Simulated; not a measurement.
# Tl2B: from a guess to a relaxed structure, part 2 of 2

Aim: relax a trial structure of Tl2B and see where it ends.

DFT PBE, scalar-relativistic, plane waves, PAW. The steps go on from the part before.

## Step 4: Full relaxation

The end of the coarse run is made exact in the group found at a tolerance of 0.06 Å and reduced to its primitive cell.

input.yaml reads:

```yaml
crystal:
  lattice:
    - [5.2835774758, 0.0, 0.0]
    - [0.0, 5.2835774758, 0.0]
    - [0.0, 0.0, 5.2835774758]
  atoms:
    - { symbol: Tl, position: [0.25, 0.25, 0.25] }
    - { symbol: Tl, position: [0.75, 0.75, 0.25] }
    - { symbol: Tl, position: [0.75, 0.25, 0.75] }
    - { symbol: Tl, position: [0.25, 0.75, 0.75] }
    - { symbol: B, position: [0.5, 0.5, 0.5] }
    - { symbol: B, position: [0.0, 0.0, 0.0] }
basis:
  ecutwfc: 420
kpoints:
  mp_grid: { grid: [8, 8, 8] }
hamiltonian:
  xc: pbe
scf:
  occupations: { method: gaussian, width: 0.1 }
output:
  forces: true
  stress: true
  eigenvalues: true
relax:
  adjacent_minimum: "off"
  f_tol: 0.01
  max_steps: 80
  cell: { stress_tol: 0.05 }
```

Run with:

```
$ dft run input.yaml --threads 1 --pin off --max-ram 2560MiB --backend cpu --events-out ev --progress --plain --runs-dir out
```

What it wrote (excerpt; [...] marks lines left out):

```text
Warning: RAYON_NUM_THREADS=1 ignored (pool sized by the plan → 1); use --threads N
[...]
Pseudopotentials: kind: paw
Pseudopotential: Tl, paw, valence charge 13, recommended cutoff 420 eV (normal), Tl.paw
Pseudopotential: B, paw, valence charge 3, recommended cutoff 420 eV (normal), B.paw
Functional definition: PBE
[...]
Crystal: 6 atoms, lattice volume = 147.497 Å³
Basis set: ecut = 420 eV, 2897 PW (Γ), exchange–correlation on 72×72×72 points (8 copies of the dense FFT grid, shifted against one another)
Bands: 35, of which v1, the nominal top of the filled ones, is band 29 counted from 1 (28 counted from 0)
Symmetry: 48 space group operations
Space group: Pn-3m (ITA 224), of the structure as read, at distance tolerance 5.3e-5 Å
k-points: 35 of 512
[...]
SCF iter   1: F=—  HF=-46083.413700 eV  |F-HF|=—  |Δ(HF+E_count)|=         —  Δρ=2.59e-3  dr2=9.62e-3  ethr=1.77e-3  ⟨swp⟩=6.4  Hψ=4773  notcnv=0
[...]
--- Stress (GPa, compression-positive) ---
        0.029417       0.000000      -0.000000
        0.000000       0.029417      -0.000000
       -0.000000      -0.000000       0.029417
  P = ⅓ Tr σ = 0.0294 GPa (0.294 kbar)
--- Band table (eV; the first three rows and the last of 35) ---
[...]
--- Relaxed structure (2 steps of the walk, 2 accepted, 1 SCFs on fresh bases) ---
  F+E_penalty+E_count = -46083.41593329 eV   max|allowed force component| = 1.542e-16 eV/Å   (the final SCF, on the basis selected at the relaxed cell)
  cell:  # Å, volume = 146.8365 Å³
    - [5.275675091359112, 1.0030885127016853e-36, 3.209883240645393e-35]
    - [1.0030885127016853e-36, 5.275675091359112, 0.0]
    - [3.209883240645393e-35, 0.0, 5.275675091359112]
  atoms:
    - { symbol: Tl, position: [0.25, 0.25, 0.25] }
    - { symbol: Tl, position: [0.75, 0.75, 0.25] }
    - { symbol: Tl, position: [0.75, 0.25, 0.75] }
    - { symbol: Tl, position: [0.25, 0.75, 0.75] }
    - { symbol: B, position: [0.5, 0.5, 0.5] }
    - { symbol: B, position: [9.429229158785762e-36, 9.239378907266588e-36, 3.797005030383529e-37] }
```

Wall time 16 s (1 thread of Intel Xeon 6975P-C (Granite Rapids), shared host); peak memory 0.51 GiB.

Relaxation path:

| step | E - E(step 1) (eV/cell) | largest force component (eV/Å) | pressure (GPa) | volume (Å³) |
| --- | --- | --- | --- | --- |
| 1 | 0.0000 | 0.0000 | -0.18 | 147.50 |
| 2 | -0.0006 | 0.0000 | 0.03 | 146.84 |
| 3 | -0.0004 | 0.0000 | 0.03 | 146.84 |

Step 1 is the start. Step 3 repeats the geometry before it on a plane-wave basis chosen anew for that cell, so its energy need not be comparable with the rows above.

|  | before | after | change |
| --- | --- | --- | --- |
| a (Å) | 5.284 | 5.276 | -0.1 % |
| b (Å) | 5.284 | 5.276 | -0.1 % |
| c (Å) | 5.284 | 5.276 | -0.1 % |
| volume (Å³/atom) | 24.58 | 24.47 | -0.4 % |
| shortest distance (Å) | 2.288 | 2.284 | -0.1 % |
| space group (0.01 Å) | Pn-3m | Pn-3m | same |

The run keeps the 48 symmetry operations of the start, so it could not have lowered the symmetry.

## Step 5: Variant: scf.algorithm direct_min

input.yaml: that of step 4 with these lines changed.

```diff
@@ -2,5 +2,5 @@
   lattice:
-    - [5.2835774758, 0.0, 0.0]
-    - [0.0, 5.2835774758, 0.0]
-    - [0.0, 0.0, 5.2835774758]
+    - [5.2756750914, 0.0, 0.0]
+    - [0.0, 5.2756750914, 0.0]
+    - [0.0, 0.0, 5.2756750914]
   atoms:
@@ -20,10 +20,6 @@
   occupations: { method: gaussian, width: 0.1 }
+  algorithm: direct_min
 output:
   forces: true
+  eigenvalues: true
   stress: true
-  eigenvalues: true
-relax:
-  adjacent_minimum: "off"
-  f_tol: 0.01
-  max_steps: 80
-  cell: { stress_tol: 0.05 }
```

Run with:

```
$ dft run input.yaml --threads 1 --pin off --max-ram 2560MiB --backend cpu --events-out ev --progress --plain --runs-dir out
```

What it wrote (excerpt; [...] marks lines left out):

```text
Warning: RAYON_NUM_THREADS=1 ignored (pool sized by the plan → 1); use --threads N
[...]
[... 4 set-up lines as earlier in the session ...]
[...]
Crystal: 6 atoms, lattice volume = 146.837 Å³
Basis set: ecut = 420 eV, 2897 PW (Γ), exchange–correlation on 72×72×72 points (8 copies of the dense FFT grid, shifted against one another)
Bands: 35, of which v1, the nominal top of the filled ones, is band 29 counted from 1 (28 counted from 0)
[... 2 set-up lines as earlier in the session ...]
k-points: 35 of 512
[...]
SCF iter   1: F=—  HF=-46083.414449 eV  |F-HF|=—  |Δ(HF+E_count)|=         —  Δρ=2.64e-3  dr2=1.06e-2  ethr=1.77e-3  ⟨swp⟩=7.1  Hψ=5578  notcnv=0
[...]
SCF converged after 5 iterations
Stability not checked: this state was not tested for a lower state beside it, because a direct minimisation reached the state, and no test of it is asked (direct_minimisation; see scf.lower_state_search)
Free energy (F): -46083.415933 eV
[...]
E sigma→0 (E₀):  -46083.409008 eV
Entropy (-TS):   -0.013851 eV (-2.309 meV/atom)
Fermi energy:    8.972168 eV
[...]
--- Forces (eV/Å), atoms counted from 1 ---
  atom   1  Tl     0.00000000    -0.00000000    -0.00000000
  atom   2  Tl     0.00000000    -0.00000000     0.00000000
  atom   3  Tl     0.00000000     0.00000000    -0.00000000
  atom   4  Tl     0.00000000    -0.00000000     0.00000000
  atom   5  B      0.00000000    -0.00000000    -0.00000000
  atom   6  B     -0.00000000    -0.00000000     0.00000000
[...]
--- Stress (GPa, compression-positive) ---
        0.029240       0.000000       0.000000
        0.000000       0.029240      -0.000000
        0.000000      -0.000000       0.029240
  P = ⅓ Tr σ = 0.0292 GPa (0.292 kbar)
--- Band table (eV; the first three rows and the last of 35) ---
[...]
```

Wall time 14 s (1 thread of Intel Xeon 6975P-C (Granite Rapids), shared host); peak memory 0.7 GiB.

```csv
run,ending,energy change,pressure (GPa),gap (eV),force (eV/Å),cycles,time
step 4,converged,0,0.0,0.00,0.00,-,16 s
variant,converged,0.0 meV/atom,0.0,0.00,0.00,5,14 s
```

The changed solver doesn't alter the result here (within 0.5 meV/atom).

## Step 6: What came out

The summary covers parts 1 to 2. Changes of volume or cell count from the first structure of part 1.

| quantity | value |
| --- | --- |
| symmetry at the end (tolerance 0.05 Å) | space group Pn-3m (No. 224) |
| conventional cell | a = 5.276 Å, b = 5.276 Å, c = 5.276 Å, α = 90.00°, β = 90.00°, γ = 90.00° |
| volume | 24.47 Å³/atom |
| energy over the elements | +0.84 eV/atom |
| gap on the mesh | none (metal) |

**Reading.** The symmetry goes from space group P-43m (No. 215) to space group Pn-3m (No. 224), and the volume per atom shrinks by 16.3 % from the first guess. The formation energy is positive, so the separate elements lie lower. No finished test with a distortion of lower symmetry is shown, so the end may be a saddle point. The runs treat Tl without spin-orbit coupling.
